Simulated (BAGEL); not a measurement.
# O2Zr (zirconia): an attempt with BAGEL

Aim: energy and forces of O2Zr (zirconia).

Program for the calculation: BAGEL 1.2.2.

## Step 1: The molecule

The species is O2Zr (3 atoms), typed as a singlet with charge 0. SMILES: `[O]=[Zr]=[O]`. The shape is that of a PBE0-D4/def2-TZVP optimisation.

Bond lengths: O1–Zr2 1.761 Å, Zr2–O3 1.761 Å. Angles: O1–Zr2–O3 107.9°.

## Step 2: The run

Contents of input.json:

```json
{ "bagel": [

{
  "title": "molecule",
  "basis": "x2c-svpall.json",
  "df_basis": "x2c-svpall-autoaux.json",
  "angstrom": true,
  "dkh": true,
  "geometry": [
    { "atom": "O", "xyz": [    0.654500,    1.252500,    0.388400 ] },
    { "atom": "Zr", "xyz": [    0.348500,   -0.481700,    0.351800 ] },
    { "atom": "O", "xyz": [   -1.003000,   -0.770800,   -0.740100 ] }
  ]
},
{ "title": "hf" },
{
  "title": "force",
  "target": 1,
  "method": [
    {
      "title": "casscf",
      "nstate": 3,
      "nact": 5,
      "nclosed": 27,
      "active": [22, 45, 47, 48, 49],
      "maxiter": 200,
      "natocc": true
    }
  ]
}

]
```

On the command line:

```
$ BAGEL_NUM_THREADS=1 BAGEL input.json > input.out
```

Log:

```text
* using 1 threads per process
  ERROR: EXCEPTION RAISED:  Syntax error near line 33 of input.json.  Probably you forgot a comma or bracket.
```

It took 0.12 s on 1 thread of Arm Neoverse V2, shared host.

## Step 3: Diagnosis

The input was rejected.

The log says `ERROR: EXCEPTION RAISED:  Syntax error near line 33 of input.json.  Probably you forgot a comma or bracket.`. 
